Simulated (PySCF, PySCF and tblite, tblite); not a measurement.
# C6H5NO: conformers and averaged spectra

Aim: find the conformers of C6H5NO (`O=Cc1ccncc1`), weigh them, and average their properties.

Computed with tblite 0.8.0 (tight binding) and PySCF 2.14.0 (DFT, with response routines of our own); each step states its level. Atoms count from 0 throughout.

## Step 1: The molecule as given

13 atoms, charge 0, multiplicity 1; geometry from: MMFF94s geometry.

Bonds of the start (Å): C1–C2 1.46, C1–H8 1.11, C2–C3 1.41, C2–C7 1.39, C3–C4 1.38, C3–H9 1.07, C4–H10 1.09, C4–N5 1.35, C6–C7 1.39, C6–H11 1.10, C7–H12 1.08, N5–C6 1.35, O0–C1 1.23.

## Step 2: GFN2-xTB relaxation, conformer 1

What the job is given:

```
{"job": {"xc": "GFN2-xTB", "basis": "xTB", "kind": "relax"}, "charge": 0, "multiplicity": 1}
O      2.913900     0.242000    -0.507500
C      2.030200    -0.560800    -0.223700
C      0.630700    -0.175700    -0.063400
C      0.241300     1.160800    -0.270000
C     -1.096400     1.462400    -0.103000
N     -2.047200     0.554900     0.210500
C     -1.638100    -0.717500     0.390900
C     -0.319700    -1.131100     0.271900
H      2.278200    -1.632400    -0.046000
H      0.960900     1.917800    -0.518000
H     -1.457600     2.478300    -0.250600
H     -2.431900    -1.424300     0.655300
H     -0.068700    -2.173800     0.435900
```

Run with:

```
OMP_NUM_THREADS=1 python ens_run.py task.json out
```

One launch serves the whole session.

Output:

```text
step      E/eV     max force
  0    -607.78130    1.990
  1    -607.82614    2.282
  2    -607.85833    0.492
  3    -607.86416    0.209
  4    -607.86872    0.157
  5    -607.87165    0.121
  6    -607.87243    0.059
  7    -607.87305    0.049
  8    -607.87332    0.039
  9    -607.87332    0.039
 10    -607.87341    0.041
 11    -607.87352    0.025
 12    -607.87359    0.023
 13    -607.87366    0.021
 14    -607.87371    0.020
 15    -607.87376    0.022
 16    -607.87381    0.022
 17    -607.87386    0.018
 18    -607.87389    0.018
 19    -607.87392    0.017
 20    -607.87395    0.018
 21    -607.87398    0.016
 22    -607.87401    0.013
 23    -607.87402    0.008
 24    -607.87403    0.006
 25    -607.87403    0.004
```

The energy fell by 0.093 eV, and the atoms moved 0.02 Å (root mean square).

## Step 3: Shieldings, conformer 1: PBE0/pcSseg-1 in chloroform

What the job is given:

```
{"job": {"xc": "PBE0", "basis": "pcSseg-1", "solvent": "chloroform", "kind": "nmr", "pop": true}, "charge": 0, "multiplicity": 1}
O      2.941344     0.212288    -0.507837
C      2.054411    -0.546201    -0.220517
C      0.636528    -0.171252    -0.067855
C      0.229434     1.149346    -0.258770
C     -1.114082     1.450477    -0.105342
N     -2.027109     0.548270     0.212402
C     -1.642552    -0.703295     0.393550
C     -0.326800    -1.121273     0.267429
H      2.249856    -1.622783    -0.044252
H      0.958860     1.900459    -0.518939
H     -1.482288     2.458463    -0.242506
H     -2.429288    -1.400112     0.651361
H     -0.052702    -2.153900     0.423548
```

Output:

```text
coarse grid: 11768 points
cycle   1  E = -360.9933644704  dE =  1.557e+00  |g| = 7.297e-01  |ddm| = 3.607e+00
cycle   2  E = -360.7051344637  dE =  2.882e-01  |g| = 1.429e+00  |ddm| = 2.470e+00
cycle   3  E = -361.0969278369  dE = -3.918e-01  |g| = 1.033e-01  |ddm| = 1.835e+00
cycle   4  E = -361.0988450829  dE = -1.917e-03  |g| = 5.815e-02  |ddm| = 1.480e-01
cycle   5  E = -361.0996221753  dE = -7.771e-04  |g| = 1.262e-02  |ddm| = 5.800e-02
cycle   6  E = -361.0996572052  dE = -3.503e-05  |g| = 3.686e-03  |ddm| = 1.220e-02
cycle   7  E = -361.0996601117  dE = -2.906e-06  |g| = 1.303e-03  |ddm| = 3.747e-03
final grid: 116312 points
cycle   8  E = -361.1556528869  dE = -1.508e-05  |g| = 1.209e-02  |ddm| = 4.016e-02
cycle   9  E = -361.1555905956  dE =  6.229e-05  |g| = 2.203e-02  |ddm| = 3.141e-02
cycle  10  E = -361.1556820450  dE = -9.145e-05  |g| = 1.948e-03  |ddm| = 2.100e-02
cycle  11  E = -361.1556828541  dE = -8.091e-07  |g| = 3.476e-04  |ddm| = 1.892e-03
cycle  12  E = -361.1556828772  dE = -2.302e-08  |g| = 1.780e-04  |ddm| = 4.487e-04
cycle  13  E = -361.1556828844  dE = -7.211e-09  |g| = 3.849e-05  |ddm| = 1.869e-04
cycle  14  E = -361.1556828847  dE = -3.168e-10  |g| = 1.117e-05  |ddm| = 5.016e-05
converged SCF energy = -361.1556828847

GIAO shielding tensors (ppm)
atom      isotropic    diamagn.    paramagn.     s11        s22        s33       span
  0 O     -320.190     399.618    -719.808   -944.266   -404.417    388.112   1332.378
  1 C      -14.556     242.874    -257.430    -97.269    -31.841     85.443    182.712
  2 C       40.803     263.609    -222.806    -59.713     10.703    171.419    231.132
  3 C       61.388     253.649    -192.261    -43.716     39.843    188.036    231.753
  4 C       29.586     250.778    -221.192    -80.515     20.745    148.527    229.042
  5 N     -104.270     332.336    -436.606   -436.230   -182.889    306.311    742.541
  6 C       28.791     250.442    -221.651    -82.931     20.658    148.646    231.577
  7 C       53.878     254.473    -200.594    -50.533     34.091    178.077    228.609
  8 H       21.364      27.635      -6.270     18.733     21.634     23.726      4.993
  9 H       23.456      32.755      -9.299     19.861     23.342     27.165      7.304
 10 H       22.343      29.197      -6.855     18.300     22.138     26.590      8.289
 11 H       22.293      29.026      -6.732     18.508     21.977     26.395      7.887
 12 H       23.737      32.426      -8.689     21.561     22.782     26.866      5.304
```

Run time: 16 s. Hardware: 1 thread of AMD EPYC 7B13, shared host; peak memory 0.84 GiB.

This run: HOMO -7.76 eV, LUMO -2.35 eV; dipole 2.22 D.

## Step 4: Excited states, conformer 1: CAM-B3LYP/def2-SVPD in chloroform

Changed since step 3:

```diff
@@ -1,2 +1,2 @@
-{"job": {"xc": "PBE0", "basis": "pcSseg-1", "solvent": "chloroform", "kind": "nmr", "pop": true}, "charge": 0, "multiplicity": 1}
+{"job": {"xc": "CAM-B3LYP", "basis": "def2-SVPD", "nstates": 6, "ntriplets": 0, "solvent": "chloroform", "kind": "uv"}, "charge": 0, "multiplicity": 1}
 O      2.941344     0.212288    -0.507837
```

Output:

```text
coarse grid: 11768 points
cycle   1  E = -360.9865427936  dE =  1.713e+00  |g| = 7.680e-01  |ddm| = 1.029e+01
cycle   2  E = -360.8088783988  dE =  1.777e-01  |g| = 1.277e+00  |ddm| = 4.638e+00
cycle   3  E = -361.1134692293  dE = -3.046e-01  |g| = 6.389e-02  |ddm| = 2.606e+00
cycle   4  E = -361.1140697895  dE = -6.006e-04  |g| = 4.750e-02  |ddm| = 3.961e-01
cycle   5  E = -361.1145711866  dE = -5.014e-04  |g| = 8.291e-03  |ddm| = 2.515e-01
cycle   6  E = -361.1145866691  dE = -1.548e-05  |g| = 3.491e-03  |ddm| = 3.506e-02
cycle   7  E = -361.1145896119  dE = -2.943e-06  |g| = 1.262e-03  |ddm| = 2.811e-02
final grid: 116312 points
cycle   8  E = -361.1878467780  dE = -3.107e-05  |g| = 3.337e-03  |ddm| = 1.351e-01
cycle   9  E = -361.1878459000  dE =  8.780e-07  |g| = 4.303e-03  |ddm| = 1.870e-02
cycle  10  E = -361.1878496291  dE = -3.729e-06  |g| = 6.692e-04  |ddm| = 7.640e-03
cycle  11  E = -361.1878497202  dE = -9.114e-08  |g| = 1.773e-04  |ddm| = 1.583e-03
cycle  12  E = -361.1878497292  dE = -9.001e-09  |g| = 5.956e-05  |ddm| = 9.410e-04
cycle  13  E = -361.1878497303  dE = -1.081e-09  |g| = 1.473e-05  |ddm| = 2.033e-04
cycle  14  E = -361.1878497304  dE = -1.526e-10  |g| = 7.641e-06  |ddm| = 9.079e-05
converged SCF energy = -361.1878497304

Static polarisability (au): isotropic 96.926, principal 54.099 109.540 127.138

Singlet excitations
state   eV       nm        f      main configurations
  1   3.8214    324.4   0.00005   H-2->L 0.55, H-1->L 0.35
  2   4.5101    274.9   0.00349   H-1->L 0.57, H-2->L 0.34
  3   4.8421    256.1   0.08524   H->L 0.92
  4   5.5606    223.0   0.00006   H-1->L+1 0.87, H-2->L+1 0.12
  5   5.6929    217.8   0.28045   H-3->L 0.91
  6   6.7318    184.2   0.58938   H->L+1 0.88
```

It took 24 s on 1 thread of AMD EPYC 7B13, shared host; peak memory 1 GiB.

Key values: HOMO -9.22 eV, LUMO -1.33 eV; dipole 2.38 D; S1 3.82 eV.

## Step 5: Averages: properties at PBE0/pcSseg-1 in chloroform

What the job is given:

```
{"job": {"study": "conf", "smiles": "O=Cc1ccncc1", "search": {"seed": 7491, "n_embed": 60, "ff_keep": 14, "window": 3.0, "nmax": 6, "temps": [200, 250, 298.15, 350, 400], "t_ref": 298.15, "order": 0.002}, "level": {"nmr": {"xc": "PBE0", "basis": "pcSseg-1", "solvent": "chloroform"}, "uv": {"xc": "CAM-B3LYP", "basis": "def2-SVPD", "nstates": 6, "ntriplets": 0, "solvent": "chloroform"}}, "kind": "conf"}, "charge": 0, "multiplicity": 1}
O      2.941344     0.212288    -0.507837
C      2.054411    -0.546201    -0.220517
C      0.636528    -0.171252    -0.067855
C      0.229434     1.149346    -0.258770
C     -1.114082     1.450477    -0.105342
N     -2.027109     0.548270     0.212402
C     -1.642552    -0.703295     0.393550
C     -0.326800    -1.121273     0.267429
H      2.249856    -1.622783    -0.044252
H      0.958860     1.900459    -0.518939
H     -1.482288     2.458463    -0.242506
H     -2.429288    -1.400112     0.651361
H     -0.052702    -2.153900     0.423548
```

Output:

```text
conformer  sym    E(xTB)   E(DFT)   G(298.15 K)  weight  dipole/D
    1     Cs      0.000    0.000    0.000   1.0000    2.222

mean shielding (ppm) by class
class atoms           200 K      250 K   298.15 K      350 K      400 K
  0 O  0            -320.19    -320.19    -320.19    -320.19    -320.19
  1 C  1            -14.556    -14.556    -14.556    -14.556    -14.556
  2 C  2             40.803     40.803     40.803     40.803     40.803
  3 C  3,7           57.633     57.633     57.633     57.633     57.633
  4 C  4,6           29.188     29.188     29.188     29.188     29.188
  5 N  5            -104.27    -104.27    -104.27    -104.27    -104.27
  6 H  8             21.364     21.364     21.364     21.364     21.364
  7 H  9,12          23.596     23.596     23.596     23.596     23.596
  8 H  10,11         22.318     22.318     22.318     22.318     22.318
```

The search (ETKDG and KDG, MMFF94s, GFN2-xTB) embedded 60 structures, kept 1 distinct ones after the force field and 1 after xTB; 1 was carried on (window 3.0 kcal/mol at the search's own energies). Energies: PBE0/pcSseg-1 in chloroform with D3(BJ).

The conformers at 298 K:

```csv
no.,group,mirror pair,ΔE xTB,ΔE DFT,ΔG,weight (%),μ (D),O0–C1–C2–C3 (°),"A, B, C (GHz)"
1,Cs,no,0.00,0.00,0.00,100.0,2.22,0,"5.59, 1.58, 1.23"
```

Energies in kcal/mol. ΔG holds xTB vibrations and rotation, symmetry numbers and mirror pairs.

Shifts against references run at the same level ($^{13}$C TMS 187.6, $^{1}$H TMS 31.70, $^{15}$N NH3 269.8, $^{17}$O H2O 342.2 ppm of shielding), by class of atoms, at 298 K:

```csv
atoms,environment,average
C1,aldehyde carbonyl carbon,202.1
"C4, C6",aromatic CH next to a ring nitrogen,158.4
C2,substituted aromatic carbon,146.8
"C3, C7",aromatic CH,130.0
H8,hydrogen on an aldehyde carbonyl carbon,10.33
"H10, H11",hydrogen on an aromatic CH next to a ring nitrogen,9.38
"H9, H12",hydrogen on an aromatic CH,8.10
O0,aldehyde oxygen,662.4
N5,pyridine-type ring nitrogen,374.1
```

Effective distances for nuclear Overhauser effects, ⟨r⁻⁶⟩^(−1/6) over all pairs of two classes (Å): H8···H9 2.67; H9···H10 2.81.

Lowest and brightest singlet by conformer (CAM-B3LYP/def2-SVPD in chloroform): no. 1 3.82 and 6.73 eV.

## Step 6: Results

| quantity | value |
| --- | --- |
| conformers | 1; the first in weight is no. 1 (Cs), 100 % at 298 K |
| root-mean-square dipole | 2.22 D |
| averaged $^{13}$C shifts (PBE0/pcSseg-1 in chloroform) | 202.1, 158.4, 146.8, 130.0 ppm |
| averaged $^{1}$H shifts (PBE0/pcSseg-1 in chloroform) | 10.33, 9.38, 8.10 ppm |

The search found one conformer in the window, so the averages are its own values.
